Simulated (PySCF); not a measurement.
**C₃H₅F₃Si: core binding energies at several levels of theory**

Aim: compute the core binding energies of C₃H₅F₃Si (`FC(F)(F)[C@H]1C[SiH2]1`) at several levels, and see how far they spread and what each costs.

The runs use PySCF 2.14.0, with density-fitted response routines of our own; the level of theory stands in each step. All values are computed, except where a source is named. Atoms are numbered from 0 throughout.

## (1) The starting structure

12 atoms, charge 0, multiplicity 1; geometry from: GFN2-xTB. The atoms were then displaced at random by about 0.01 Å, so the start is not that level's minimum.

Bonds of the start (Å): F0–C1 1.34, C1–F2 1.34, C1–F3 1.39, C1–C4 1.47, C4–C5 1.55, C5–Si6 1.88, Si6–C4 1.88, C4–H7 1.10, C5–H8 1.09, C5–H9 1.07, Si6–H10 1.44, Si6–H11 1.46.

## (2) Geometry optimisation at PBE0-D3(BJ)/def2-SVP

Job settings and geometry (Å):

```
{"job": {"xc": "PBE0", "basis": "def2-SVP", "d3": "d3bj", "grid": 1, "shake": 0.01, "kind": "geom"}, "charge": 0, "multiplicity": 1}
F      0.891930    -0.799890    -1.582080
C      1.303560    -0.550380    -0.334420
F      1.770220    -1.727880     0.102430
F      2.421140     0.259570    -0.469640
C      0.253870     0.001220     0.542120
C     -0.549110     1.189200    -0.036660
Si    -1.552840    -0.385540     0.178510
H      0.650490     0.136280     1.554520
H     -0.673760     2.032760     0.649500
H     -0.237260     1.502180    -1.009550
H     -1.844520    -1.211730    -0.968920
H     -2.394020    -0.474070     1.365170
```

Run with:

```bash
$ OMP_NUM_THREADS=1 python probes_run.py task.json out
```

The driver reads the jobs from task.json and runs them one after another.

Standard output:

```text
step   0  E = -705.38118807  max force = 0.037246
step   1  E = -705.38437564  max force = 0.015053
step   2  E = -705.38599881  max force = 0.006954
step   3  E = -705.38638246  max force = 0.002218
step   4  E = -705.38643066  max force = 0.001272
step   5  E = -705.38646016  max force = 0.001031
step   6  E = -705.38647982  max force = 0.001511
step   7  E = -705.38648628  max force = 0.000919
step   8  E = -705.38648614  max force = 0.000837
step   9  E = -705.38649052  max force = 0.001008
step  10  E = -705.38650292  max force = 0.001268
step  11  E = -705.38651621  max force = 0.000828
step  12  E = -705.38653011  max force = 0.000737
step  13  E = -705.38654300  max force = 0.000464
step  14  E = -705.38654863  max force = 0.000426
optimisation converged
```

Run time: 1.7 min. Hardware: 1 thread of Arm Neoverse V1, shared host; peak memory 0.54 GiB.

Relaxation path:

```csv
step,energy from step 0 (eV),largest force component (eV/Å)
0,0.0000,1.9153
1,-0.0867,0.7741
2,-0.1309,0.3576
3,-0.1413,0.1141
4,-0.1427,0.0654
5,-0.1435,0.0530
6,-0.1440,0.0777
7,-0.1442,0.0473
8,-0.1442,0.0430
9,-0.1443,0.0518
10,-0.1446,0.0652
11,-0.1450,0.0426
12,-0.1454,0.0379
13,-0.1457,0.0239
14,-0.1459,0.0219
```

Distances of close pairs at the start and the end, largest changes first:

```csv
bond,before (Å),after (Å),change (Å)
C1–F3,1.387,1.341,-0.046
Si6–H10,1.444,1.480,+0.036
C5–H9,1.069,1.096,+0.027
Si6–H11,1.457,1.482,+0.025
C5–Si6,1.880,1.859,-0.021
C1–C4,1.475,1.491,+0.016
C4–Si6,1.883,1.870,-0.013
C4–C5,1.546,1.536,-0.010
```

The next job starts from the end point, and lists it.

```csv
at the end point,value
point group (found at 0.08 Å tolerance),C1
"rotational constants (GHz, main isotopes)","3.919, 1.537, 1.417"
dipole moment (D),2.55
```

## (3) Core-electron binding energies: SCAN, X2C

Job settings and geometry (Å):

```
{"job": {"kind": "xps"}, "charge": 0, "multiplicity": 1}
F      0.940588    -0.548708    -1.689558
C      1.370298    -0.478099    -0.417545
F      1.830242    -1.686523    -0.081720
F      2.421084     0.354332    -0.414184
C      0.287435    -0.023009     0.500392
C     -0.585128     1.159624     0.054388
Si    -1.515765    -0.439701     0.231619
H      0.640535     0.008484     1.537115
H     -0.712540     1.974565     0.773439
H     -0.405957     1.514925    -0.966596
H     -1.908446    -1.185297    -0.985242
H     -2.328334    -0.683052     1.446814
```

With the program's defaults for keys left out, this is: delta-SCF UKS SCAN, pcX-2 on the ionised atom, pcseg-1 elsewhere, spin-free X2C.

Standard output:

```text
ground state, core basis on atom 0 (F), 158 functions
  cycle   1  E = -706.87238019  |g| = 9.09e-01
  cycle   2  E = -706.62243205  |g| = 1.50e+00
  cycle   3  E = -707.01717608  |g| = 7.65e-02
  cycle   4  E = -707.01787682  |g| = 5.68e-02
  cycle   5  E = -707.01845465  |g| = 1.02e-02
  cycle   6  E = -707.01847391  |g| = 4.04e-03
  cycle   7  E = -707.01847912  |g| = 1.76e-03
  cycle   8  E = -707.01847713  |g| = 3.32e-04
  E(ground) = -707.04814278 Eh
hole in F 1s of atom 0
  cycle   1  E = -680.63145814  |g| = 2.58e+00
  cycle   2  E = -679.84881530  |g| = 2.44e+00
  cycle   3  E = -681.25089688  |g| = 7.63e-01
  cycle   4  E = -681.46124582  |g| = 3.92e-01
  cycle   5  E = -681.51425093  |g| = 1.15e-01
  cycle   6  E = -681.51795095  |g| = 4.48e-02
  cycle   7  E = -681.51870673  |g| = 1.01e-02
  cycle   8  E = -681.51874501  |g| = 4.61e-03
  cycle   9  E = -681.51875649  |g| = 6.65e-04
  cycle  10  E = -681.51875638  |g| = 4.72e-04
  E(ion) = -681.55573860 Eh   <S^2> = 0.7571   hole on atom = 1.000   binding energy = 693.684 eV
ground state, core basis on atom 1 (C), 158 functions
  cycle   1  E = -706.98572557  |g| = 1.09e-01
  cycle   2  E = -706.98303587  |g| = 1.59e-01
  cycle   3  E = -706.98696398  |g| = 1.85e-02
  cycle   4  E = -706.98701204  |g| = 7.56e-03
  cycle   5  E = -706.98702798  |g| = 1.06e-03
  cycle   6  E = -706.98702765  |g| = 3.69e-04
  E(ground) = -707.01375300 Eh
hole in C 1s of atom 1
  cycle   1  E = -695.49690501  |g| = 1.50e+00
  cycle   2  E = -688.86964411  |g| = 3.56e+00
  cycle   3  E = -695.77327528  |g| = 7.09e-01
  cycle   4  E = -695.94804382  |g| = 5.04e-01
  cycle   5  E = -696.02910886  |g| = 1.33e-01
  cycle   6  E = -696.03443182  |g| = 4.61e-02
  cycle   7  E = -696.03538881  |g| = 1.50e-02
  cycle   8  E = -696.03546655  |g| = 7.13e-03
  cycle   9  E = -696.03548668  |g| = 3.00e-03
  cycle  10  E = -696.03549062  |g| = 1.26e-03
  cycle  11  E = -696.03549267  |g| = 4.15e-04
  E(ion) = -696.06548560 Eh   <S^2> = 0.7718   hole on atom = 1.000   binding energy = 297.918 eV
ground state, core basis on atom 4 (C), 158 functions
  cycle   1  E = -706.97758840  |g| = 6.08e-02
  cycle   2  E = -706.97757372  |g| = 2.52e-02
  cycle   3  E = -706.97759562  |g| = 2.25e-02
  cycle   4  E = -706.97770114  |g| = 1.82e-03
  cycle   5  E = -706.97770054  |g| = 5.94e-04
  cycle   6  E = -706.97770228  |g| = 1.32e-04
  E(ground) = -707.00571195 Eh
hole in C 1s of atom 4
  cycle   1  E = -695.70289741  |g| = 1.52e+00
  cycle   2  E = -694.74688306  |g| = 2.04e+00
  cycle   3  E = -696.22050863  |g| = 4.11e-01
  cycle   4  E = -696.26465293  |g| = 2.52e-01
  cycle   5  E = -696.28343247  |g| = 5.83e-02
  cycle   6  E = -696.28463841  |g| = 8.70e-03
  cycle   7  E = -696.28467215  |g| = 5.62e-03
  cycle   8  E = -696.28468647  |g| = 2.55e-03
  cycle   9  E = -696.28469045  |g| = 1.47e-03
  cycle  10  E = -696.28469265  |g| = 4.93e-04
  E(ion) = -696.31264623 Eh   <S^2> = 0.7704   hole on atom = 1.000   binding energy = 290.973 eV
ground state, core basis on atom 5 (C), 158 functions
  cycle   1  E = -706.97670863  |g| = 5.72e-02
  cycle   2  E = -706.97666630  |g| = 2.04e-02
  cycle   3  E = -706.97662928  |g| = 2.36e-02
  cycle   4  E = -706.97676494  |g| = 2.83e-03
  cycle   5  E = -706.97676372  |g| = 4.40e-04
  E(ground) = -707.00420980 Eh
hole in C 1s of atom 5
  cycle   1  E = -695.71280260  |g| = 1.51e+00
  cycle   2  E = -694.91863505  |g| = 1.90e+00
  cycle   3  E = -696.24393543  |g| = 3.51e-01
  cycle   4  E = -696.28562845  |g| = 1.66e-01
  cycle   5  E = -696.29306370  |g| = 7.06e-02
  cycle   6  E = -696.29463949  |g| = 1.28e-02
  cycle   7  E = -696.29470217  |g| = 6.31e-03
  cycle   8  E = -696.29471996  |g| = 2.23e-03
  cycle   9  E = -696.29472269  |g| = 1.40e-03
  cycle  10  E = -696.29472520  |g| = 5.79e-04
  cycle  11  E = -696.29472498  |g| = 2.39e-04
  E(ion) = -696.32154389 Eh   <S^2> = 0.7722   hole on atom = 1.000   binding energy = 290.690 eV
ground state, core basis on atom 6 (Si), 169 functions
  cycle   1  E = -707.07001191  |g| = 2.86e-01
  cycle   2  E = -707.07004206  |g| = 3.59e-02
  cycle   3  E = -707.06991924  |g| = 3.43e-02
  cycle   4  E = -707.07016255  |g| = 1.14e-02
  cycle   5  E = -707.07019458  |g| = 1.65e-03
  cycle   6  E = -707.07019463  |g| = 3.04e-04
  E(ground) = -707.05666180 Eh
hole in Si 1s of atom 6
  cycle   1  E = -638.12746151  |g| = 4.35e+00
  cycle   2  E = -638.22624623  |g| = 2.14e+00
  cycle   3  E = -638.73908521  |g| = 8.52e-01
  cycle   4  E = -639.09788852  |g| = 4.08e-01
  cycle   5  E = -639.17923104  |g| = 1.56e-01
  cycle   6  E = -639.18950489  |g| = 4.00e-02
  cycle   7  E = -639.18986075  |g| = 2.01e-02
  cycle   8  E = -639.19001197  |g| = 5.09e-03
  cycle   9  E = -639.19002119  |g| = 1.57e-03
  cycle  10  E = -639.19002274  |g| = 5.21e-04
  cycle  11  E = -639.19002282  |g| = 3.20e-04
  E(ion) = -639.18465303 Eh   <S^2> = 0.7530   hole on atom = 1.000   binding energy = 1846.891 eV
hole in Si 2p of atom 6
  cycle   1  E = -702.78544531  |g| = 1.23e+00
  cycle   2  E = -702.62831185  |g| = 1.12e+00
  cycle   3  E = -703.03956277  |g| = 3.42e-01
  cycle   4  E = -703.09963343  |g| = 1.51e-01
  cycle   5  E = -703.10967874  |g| = 5.62e-02
  cycle   6  E = -703.11100802  |g| = 1.33e-02
  cycle   7  E = -703.11105470  |g| = 5.86e-03
  cycle   8  E = -703.11106676  |g| = 1.41e-03
  cycle   9  E = -703.11106717  |g| = 3.38e-04
  E(ion) = -703.10918803 Eh   <S^2> = 0.7519   hole on atom = 1.002   binding energy = 107.416 eV
  2p3/2 = 107.186 eV   2p1/2 = 107.809 eV
```

Run time: 47 s. Hardware: 1 thread of Arm Neoverse V1, shared host; peak memory 0.63 GiB.

The holes in one table. −ε is the ground-state orbital energy:

```csv
hole,stands for,environment,ΔSCF (eV; 2p as the shell's mean),−ε (eV),⟨S²⟩
F1s on F0,"F0, F2, F3",fluorine of a CF3 group,693.68,667.6,0.757
C1s on C1,C1,CF3 carbon,297.92,280.3,0.772
C1s on C4,C4,three-membered-ring carbon,290.97,274.5,0.770
C1s on C5,C5,three-membered-ring carbon,290.69,274.2,0.772
Si1s on Si6,Si6,"silicon bonded to 2 C, 2 H, in a 3-membered ring",1846.89,1793.8,0.753
Si2p on Si6,Si6,"silicon bonded to 2 C, 2 H, in a 3-membered ring",107.39,96.7,0.752
```

Each hole run stands for the others of its class of like atoms.

With the spin-orbit splitting: Si6 2p3/2 107.19, 2p1/2 107.81 eV. The table gives each 2p level as the mean over the whole 2p shell (two parts 2p3/2, one part 2p1/2), which differs a little from the single hole in the log.

## (4) X-ray photoelectron lines: B3LYP, X2C

Settings changed since step 3:

```diff
@@ -1,2 +1,2 @@
-{"job": {"kind": "xps"}, "charge": 0, "multiplicity": 1}
+{"job": {"kind": "xps", "xc": "B3LYP"}, "charge": 0, "multiplicity": 1}
 F      0.940588    -0.548708    -1.689558
```

With the program's defaults for keys left out, this is: delta-SCF UKS B3LYP, pcX-2 on the ionised atom, pcseg-1 elsewhere, spin-free X2C.

Standard output:

```text
ground state, core basis on atom 0 (F), 158 functions
  cycle   1  E = -707.01738049  |g| = 9.05e-01
  cycle   2  E = -706.84523006  |g| = 1.38e+00
  cycle   3  E = -707.16241948  |g| = 5.60e-02
  cycle   4  E = -707.16266051  |g| = 4.40e-02
  cycle   5  E = -707.16306162  |g| = 6.64e-03
  cycle   6  E = -707.16306675  |g| = 2.08e-03
  cycle   7  E = -707.16306849  |g| = 4.93e-04
  E(ground) = -707.16280530 Eh
hole in F 1s of atom 0
  cycle   1  E = -680.78926247  |g| = 2.60e+00
  cycle   2  E = -680.66604784  |g| = 2.19e+00
  cycle   3  E = -681.61445272  |g| = 4.55e-01
  cycle   4  E = -681.64421764  |g| = 3.37e-01
  cycle   5  E = -681.68187289  |g| = 2.95e-02
  cycle   6  E = -681.68206577  |g| = 1.68e-02
  cycle   7  E = -681.68219660  |g| = 2.59e-03
  cycle   8  E = -681.68219956  |g| = 1.03e-03
  cycle   9  E = -681.68220058  |g| = 2.43e-04
  E(ion) = -681.68212827 Eh   <S^2> = 0.7548   hole on atom = 1.000   binding energy = 693.365 eV
ground state, core basis on atom 1 (C), 158 functions
  cycle   1  E = -707.12385790  |g| = 8.91e-02
  cycle   2  E = -707.12253426  |g| = 1.21e-01
  cycle   3  E = -707.12484344  |g| = 9.61e-03
  cycle   4  E = -707.12485420  |g| = 5.28e-03
  cycle   5  E = -707.12486089  |g| = 5.05e-04
  cycle   6  E = -707.12486038  |g| = 1.47e-04
  E(ground) = -707.12468865 Eh
hole in C 1s of atom 1
  cycle   1  E = -695.63844711  |g| = 1.51e+00
  cycle   2  E = -690.48913661  |g| = 3.45e+00
  cycle   3  E = -695.99633783  |g| = 5.86e-01
  cycle   4  E = -696.11227164  |g| = 4.09e-01
  cycle   5  E = -696.16875432  |g| = 9.91e-02
  cycle   6  E = -696.17238734  |g| = 2.55e-02
  cycle   7  E = -696.17269568  |g| = 8.35e-03
  cycle   8  E = -696.17272604  |g| = 3.26e-03
  cycle   9  E = -696.17273120  |g| = 1.44e-03
  cycle  10  E = -696.17273126  |g| = 6.81e-04
  cycle  11  E = -696.17273185  |g| = 1.77e-04
  E(ion) = -696.17254613 Eh   <S^2> = 0.7614   hole on atom = 1.000   binding energy = 298.023 eV
ground state, core basis on atom 4 (C), 158 functions
  cycle   1  E = -707.11581586  |g| = 4.54e-02
  cycle   2  E = -707.11576080  |g| = 2.55e-02
  cycle   3  E = -707.11582660  |g| = 1.87e-02
  cycle   4  E = -707.11591082  |g| = 2.89e-03
  cycle   5  E = -707.11591413  |g| = 5.13e-04
  cycle   6  E = -707.11591370  |g| = 1.28e-04
  E(ground) = -707.11580511 Eh
hole in C 1s of atom 4
  cycle   1  E = -695.84816394  |g| = 1.53e+00
  cycle   2  E = -695.10018445  |g| = 1.93e+00
  cycle   3  E = -696.38239195  |g| = 3.21e-01
  cycle   4  E = -696.41239342  |g| = 1.76e-01
  cycle   5  E = -696.42162462  |g| = 3.56e-02
  cycle   6  E = -696.42210077  |g| = 5.21e-03
  cycle   7  E = -696.42211472  |g| = 1.85e-03
  cycle   8  E = -696.42211760  |g| = 8.62e-04
  cycle   9  E = -696.42211680  |g| = 4.90e-04
  E(ion) = -696.42199685 Eh   <S^2> = 0.7608   hole on atom = 1.000   binding energy = 290.993 eV
ground state, core basis on atom 5 (C), 158 functions
  cycle   1  E = -707.11510100  |g| = 4.51e-02
  cycle   2  E = -707.11501946  |g| = 2.79e-02
  cycle   3  E = -707.11513057  |g| = 1.74e-02
  cycle   4  E = -707.11520097  |g| = 1.98e-03
  cycle   5  E = -707.11520114  |g| = 3.27e-04
  E(ground) = -707.11487712 Eh
hole in C 1s of atom 5
  cycle   1  E = -695.85719225  |g| = 1.52e+00
  cycle   2  E = -695.22166102  |g| = 1.83e+00
  cycle   3  E = -696.40007481  |g| = 2.74e-01
  cycle   4  E = -696.42825751  |g| = 9.20e-02
  cycle   5  E = -696.43074256  |g| = 3.88e-02
  cycle   6  E = -696.43123276  |g| = 6.12e-03
  cycle   7  E = -696.43124965  |g| = 2.13e-03
  cycle   8  E = -696.43125279  |g| = 8.97e-04
  cycle   9  E = -696.43125420  |g| = 4.63e-04
  E(ion) = -696.43088995 Eh   <S^2> = 0.7613   hole on atom = 1.000   binding energy = 290.726 eV
ground state, core basis on atom 6 (Si), 169 functions
  cycle   1  E = -707.18146904  |g| = 1.64e-01
  cycle   2  E = -707.18156171  |g| = 3.49e-02
  cycle   3  E = -707.18159543  |g| = 2.11e-02
  cycle   4  E = -707.18165905  |g| = 6.57e-03
  cycle   5  E = -707.18167365  |g| = 9.24e-04
  cycle   6  E = -707.18167246  |g| = 1.26e-04
  E(ground) = -707.18173079 Eh
hole in Si 1s of atom 6
  cycle   1  E = -638.27831649  |g| = 4.39e+00
  cycle   2  E = -638.56487720  |g| = 2.04e+00
  cycle   3  E = -639.08833412  |g| = 6.95e-01
  cycle   4  E = -639.29713397  |g| = 3.33e-01
  cycle   5  E = -639.35438660  |g| = 1.02e-01
  cycle   6  E = -639.35914747  |g| = 1.95e-02
  cycle   7  E = -639.35924107  |g| = 9.01e-03
  cycle   8  E = -639.35927144  |g| = 1.41e-03
  cycle   9  E = -639.35927239  |g| = 4.05e-04
  E(ion) = -639.35929465 Eh   <S^2> = 0.7521   hole on atom = 1.000   binding energy = 1845.542 eV
hole in Si 2p of atom 6
  cycle   1  E = -702.90526478  |g| = 1.23e+00
  cycle   2  E = -702.87138741  |g| = 1.03e+00
  cycle   3  E = -703.20126949  |g| = 2.40e-01
  cycle   4  E = -703.22944714  |g| = 1.11e-01
  cycle   5  E = -703.23522358  |g| = 3.47e-02
  cycle   6  E = -703.23576375  |g| = 6.91e-03
  cycle   7  E = -703.23578092  |g| = 1.69e-03
  cycle   8  E = -703.23578222  |g| = 7.04e-04
  cycle   9  E = -703.23578206  |g| = 2.82e-04
  E(ion) = -703.23580983 Eh   <S^2> = 0.7536   hole on atom = 1.002   binding energy = 107.374 eV
  2p3/2 = 107.150 eV   2p1/2 = 107.768 eV
```

Run time: 58 s. Hardware: 1 thread of Arm Neoverse V1, shared host; peak memory 0.83 GiB.

Binding energies by hole, beside the orbital energy of the ground state; the difference holds orbital relaxation and, for a density functional, its self-interaction error:

```csv
hole,stands for,environment,ΔSCF (eV; 2p as the shell's mean),−ε (eV),⟨S²⟩
F1s on F0,"F0, F2, F3",fluorine of a CF3 group,693.36,673.0,0.755
C1s on C1,C1,CF3 carbon,298.02,283.7,0.761
C1s on C4,C4,three-membered-ring carbon,290.99,277.7,0.761
C1s on C5,C5,three-membered-ring carbon,290.73,277.4,0.761
Si1s on Si6,Si6,"silicon bonded to 2 C, 2 H, in a 3-membered ring",1845.54,1803.3,0.752
Si2p on Si6,Si6,"silicon bonded to 2 C, 2 H, in a 3-membered ring",107.36,99.3,0.754
```

Each hole run stands for the others of its class of like atoms.

With the spin-orbit splitting: Si6 2p3/2 107.15, 2p1/2 107.77 eV. The table gives each 2p level as the mean over the whole 2p shell (two parts 2p3/2, one part 2p1/2), which differs a little from the single hole in the log.

(Part 1 of 4 ends here.)
